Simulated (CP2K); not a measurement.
# SiH2ICl (SMILES Cl[SiH2]I): GFN1-xTB

What is the energy change on altering one bond length of SiH2ICl at GFN1-xTB? 

The calculation is run with CP2K 2026.2.

2 further runs of the same task are left out: 1 that didn't finish, 1 set aside as unsound or not needed.

## (1) The molecule

SiH2ICl has 5 atoms, charge 0, and is taken as a singlet. SMILES: `Cl[SiH2]I`. Geometry: relaxed at PBE0-D4/def2-TZVP.

Bond lengths: Cl1–Si2 2.044 Å, Si2–I3 2.427 Å, Si2–H4 1.477 Å, Si2–H5 1.477 Å. Angles: Cl1–Si2–I3 110.8°, Cl1–Si2–H4 108.4°, Cl1–Si2–H5 108.4°, I3–Si2–H4 108.5°, I3–Si2–H5 108.5°, H4–Si2–H5 112.2°.

## (2) Energy and gradient at GFN1-xTB

Contents of mol.inp:

```
&GLOBAL
 PROJECT mol
 RUN_TYPE ENERGY_FORCE
 PRINT_LEVEL MEDIUM
&END GLOBAL

&FORCE_EVAL
 METHOD QS
 &DFT
  &QS
   METHOD XTB
   EPS_DEFAULT 1.0E-10
   &XTB
    GFN_TYPE 1
    CHECK_ATOMIC_CHARGES F
   &END XTB
  &END QS
  # isolated system
  &POISSON
   PERIODIC NONE
   POISSON_SOLVER ANALYTIC
  &END POISSON
  &SCF
   SCF_GUESS ATOMIC
   EPS_SCF 1.0E-07
   MAX_SCF 80
   ADDED_MOS 8
   &DIAGONALIZATION
    ALGORITHM STANDARD
   &END DIAGONALIZATION
   &MIXING
    METHOD BROYDEN_MIXING
    ALPHA 0.2
    NBUFFER 8
   &END MIXING
   &SMEAR ON
    METHOD FERMI_DIRAC
    ELECTRONIC_TEMPERATURE [K] 300
   &END SMEAR
  &END SCF
  # extra output
  &PRINT
   &MOMENTS
    PERIODIC F
    REFERENCE COM
    MAX_MOMENT 1
   &END MOMENTS
   &MO ON
    ENERGIES T
    OCCUPATION_NUMBERS T
    NDIGITS 6
    &EACH
     QS_SCF 0
    &END EACH
    ADD_LAST NUMERIC
   &END MO
   &HIRSHFELD OFF
   &END HIRSHFELD
  &END PRINT
 &END DFT
 &SUBSYS
  &CELL
   ABC 19.3 18.6 18.5
   PERIODIC NONE
  &END CELL
  &COORD
   SCALED T
   Cl   0.41555181   0.52117204   0.44577297
   Si   0.50419430   0.50102151   0.50270270
   I    0.58444819   0.42961828   0.43168649
   H    0.48573316   0.46005376   0.56831351
   H    0.53757254   0.57038172   0.51993514
  &END COORD
 &END SUBSYS
 &PRINT
  &FORCES ON
  &END FORCES
 &END PRINT
&END FORCE_EVAL
```

Started as:

```console
$ OMP_NUM_THREADS=1 cp2k.psmp -i mol.inp > mol.out 2>&1
```

Output:

```text
CP2K| version string:                                       CP2K version 2026.2
[...]
 GLOBAL| Method name                                                        CP2K
[...]
 GLOBAL| Run type                                                   ENERGY_FORCE
[...]
                             - Atoms:                                          5
[...]
                             - Spherical basis functions:                     31
[...]
 Number of electrons:                                                         20
[...]
     1 NoMix/Diag. 0.20E+00    0.0     0.12107888       -11.2695958933 -1.13E+01
[...]
    37 Broy./Diag. 0.20E+00    0.0     0.00000010       -11.2719472438  2.42E-09
  *** SCF run converged in    37 steps ***
[...]
  Fermi energy:                                                -0.22589442747471
[...]
 TB_DIPOLE| Moment [Debye]          0.74765678      -0.30420150       0.13851637
 TB_DIPOLE| Derivative [a.u.]       0.00000000       0.00000000       0.00000000
[...]
 ENERGY| Total FORCE_EVAL ( QS ) energy [hartree]            -11.271947243719131
 FORCES| Atomic forces [hartree/bohr]
 FORCES|   Atom     x               y               z               |f|
 FORCES|      1  8.39210256E-03 -6.55404019E-04  7.88174093E-03   1.15316425E-02
 FORCES|      2 -8.02835486E-03  4.29744803E-03  8.54849048E-04   9.14621825E-03
 FORCES|      3  4.85862273E-03 -3.76075020E-03 -3.18913336E-03   6.92242937E-03
 FORCES|      4  1.26525171E-03  8.00988531E-03 -6.23997056E-03   1.02321238E-02
 FORCES|      5 -6.48762213E-03 -7.89117913E-03  6.92513945E-04   1.02391174E-02
 FORCES| Sum     5.55111512E-17 -5.37764278E-17 -7.90383384E-17
 FORCES| Total atomic force                                       1.10546149E-16
[...]
```

Wall time 0.36 s (1 thread of Arm Neoverse V1, shared host).

## (3) The distorted shape

Contents of gas.inp:

```
&GLOBAL
 PROJECT_NAME gas
 RUN_TYPE ENERGY_FORCE
 PRINT_LEVEL MEDIUM
&END GLOBAL
&FORCE_EVAL
 METHOD Quickstep
 &DFT
  ! Quickstep
  &QS
   METHOD XTB
   EPS_DEFAULT 1.0E-10
   &XTB
    GFN_TYPE 1
    CHECK_ATOMIC_CHARGES F
   &END XTB
  &END QS
  ! isolated system
  &POISSON
   PERIODIC NONE
   POISSON_SOLVER ANALYTIC
  &END POISSON
  ! SCF settings
  &SCF
   SCF_GUESS ATOMIC
   EPS_SCF 1.0E-07
   MAX_SCF 80
   ADDED_MOS 8
   &DIAGONALIZATION
    ALGORITHM STANDARD
   &END DIAGONALIZATION
   &MIXING
    METHOD BROYDEN_MIXING
    ALPHA 0.2
    NBUFFER 8
   &END MIXING
   &SMEAR ON
    METHOD FERMI_DIRAC
    ELECTRONIC_TEMPERATURE [K] 300
   &END SMEAR
  &END SCF
  ! extra output
  &PRINT
   &MOMENTS
    PERIODIC F
    REFERENCE COM
    MAX_MOMENT 1
   &END MOMENTS
   &MO ON
    ENERGIES T
    OCCUPATION_NUMBERS T
    NDIGITS 6
    &EACH
     QS_SCF 0
    &END EACH
    ADD_LAST NUMERIC
   &END MO
   &HIRSHFELD OFF
   &END HIRSHFELD
  &END PRINT
 &END DFT
 ! structure
 &SUBSYS
  ! box in angstrom
  &CELL
   ABC 19.3 18.9 18.5
   PERIODIC NONE
  &END CELL
  &COORD
   SCALED T
   Cl   0.41555181   0.51400958   0.44577297
   Si   0.50419430   0.49417889   0.50270270
   I    0.58444819   0.42390905   0.43168649
   H    0.48573316   0.45386143   0.56831351
   H    0.54424865   0.57609095   0.52338189
  &END COORD
 &END SUBSYS
 &PRINT
  &FORCES ON
  &END FORCES
 &END PRINT
&END FORCE_EVAL
```

Started as:

```console
$ OMP_NUM_THREADS=1 cp2k.psmp -i gas.inp -o gas.out
```

Output:

```text
CP2K| version string:                                       CP2K version 2026.2
[...]
 GLOBAL| Method name                                                        CP2K
[...]
 GLOBAL| Run type                                                   ENERGY_FORCE
[...]
                             - Atoms:                                          5
[...]
                             - Spherical basis functions:                     31
[...]
 Number of electrons:                                                         20
[...]
     1 NoMix/Diag. 0.20E+00    0.0     0.19675185       -11.2472931738 -1.12E+01
[...]
    33 Broy./Diag. 0.20E+00    0.0     0.00000005       -11.2510832260  5.29E-09
  *** SCF run converged in    33 steps ***
[...]
  Fermi energy:                                                -0.22530196101291
[...]
 TB_DIPOLE| Moment [Debye]          0.53958576      -0.67946125       0.05297093
 TB_DIPOLE| Derivative [a.u.]       0.00000000       0.00000000       0.00000000
[...]
 ENERGY| Total FORCE_EVAL ( QS ) energy [hartree]            -11.251083223980876
 FORCES| Atomic forces [hartree/bohr]
 FORCES|   Atom     x               y               z               |f|
 FORCES|      1  1.02238969E-02  2.64309950E-04  8.99297126E-03   1.36187907E-02
 FORCES|      2  8.43021887E-03  3.87351475E-02  7.84246501E-03   4.04102029E-02
 FORCES|      3  4.68727280E-03 -1.95160425E-03 -2.31266032E-03   5.57921887E-03
 FORCES|      4  2.19832009E-03  1.01762492E-02 -5.45964725E-03   1.17556968E-02
 FORCES|      5 -2.55397087E-02 -4.72241025E-02 -9.06312871E-03   5.44475240E-02
 FORCES| Sum    -1.11022302E-16 -3.46944695E-17 -4.16333634E-17
 FORCES| Total atomic force                                       1.23543494E-16
[...]
```

Run time: 0.38 s. Hardware: 1 thread of Arm Neoverse V1, shared host.

## (4) Summary of results

At GFN1-xTB:

| quantity | value |
| --- | --- |
| first shape: total energy | -11.27195 Eh |
| first shape: dipole moment (from atomic charges alone) | 0.82 D |
| first shape: HOMO energy | -11.72 eV |
| first shape: LUMO energy | -5.25 eV |
| first shape: HOMO–LUMO gap | 6.47 eV |
| first shape: dispersion energy | -5.21 kJ/mol |
| first shape: largest force on an atom | 0.593 eV/Å |
| distorted shape: total energy | -11.25108 Eh |
| distorted shape: dipole moment (from atomic charges alone) | 0.87 D |
| distorted shape: HOMO energy | -11.69 eV |
| distorted shape: LUMO energy | -5.23 eV |
| distorted shape: HOMO–LUMO gap | 6.46 eV |
| distorted shape: dispersion energy | -5.45 kJ/mol |
| distorted shape: largest force on an atom | 2.800 eV/Å |
| energy change with the Si2–H5 bond stretched from 1.477 to 1.772 Å | 0.568 eV |

In words: With the Si2–H5 bond stretched from 1.477 to 1.772 Å the energy rises by 0.57 eV (13.1 kcal/mol). The first shape isn't relaxed at this level, so the change isn't measured from a minimum. The largest force (first shape) is 0.59 eV/Å: the shape isn't a stationary point for this species at this level. The dipole (first shape) comes from point charges on the atoms alone, without atomic dipoles, so it is partial. The dipole (distorted shape) comes from point charges on the atoms alone, without atomic dipoles, so it is partial.
